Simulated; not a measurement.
# MgRh: the cost of one run

Method: DFT PBE, scalar-relativistic, plane waves, PAW.

1 further run of the same task is left out (set aside as unsound or not needed).

### 1 The system as given

Symmetry: Pm-3m, No. 221, cubic system. The conventional cell has a = 3.099 Å, b = 3.099 Å, c = 3.099 Å, α = 90.00°, β = 90.00°, γ = 90.00°. Around Mg (site symmetry m-3m) lie 8 Rh at 2.68 Å. Rh (site symmetry m-3m) is surrounded by 8 Mg at 2.68 Å.

Coordinates:

```
Mg Rh
1.0
     3.09920    0.00000    0.00000
     0.00000    3.09920    0.00000
     0.00000    0.00000    3.09920
Mg Rh
1 1
Direct
  0.00000 0.00000 0.00000
  0.50000 0.50000 0.50000
```

The structure comes from the Crystallography Open Database.

### 2 A change within a subgroup

The change: strain xx, yy, zz, yz, xz, xy = -0.2, -0.2, -0.2, -4.0, +4.0, -4.0 %.

Contents of input.yaml:

```yaml
crystal:
  lattice:
    - [3.093993344, -0.123968, 0.123968]
    - [-0.123968, 3.093993344, -0.123968]
    - [0.123968, -0.123968, 3.093993344]
  atoms:
    - { symbol: Mg, position: [0.0, 0.0, 0.0] }
    - { symbol: Rh, position: [0.5, 0.5, 0.5] }
basis:
  ecutwfc: 420
kpoints:
  mp_grid: { grid: [12, 12, 12] }
hamiltonian:
  xc: pbe
scf:
  occupations: { method: gaussian, width: 0.1 }
output:
  forces: true
  stress: true
  eigenvalues: true
```

Command:

```
dft run input.yaml --threads 1 --pin off --max-ram 1331MiB --backend cpu --events-out ev --progress --plain --runs-dir out
```

**Question.** How long does this run take on 1 thread of an Arm CPU, shared host, and how much memory does it need?

About 4.2 s, with a peak of 0.35 GiB.
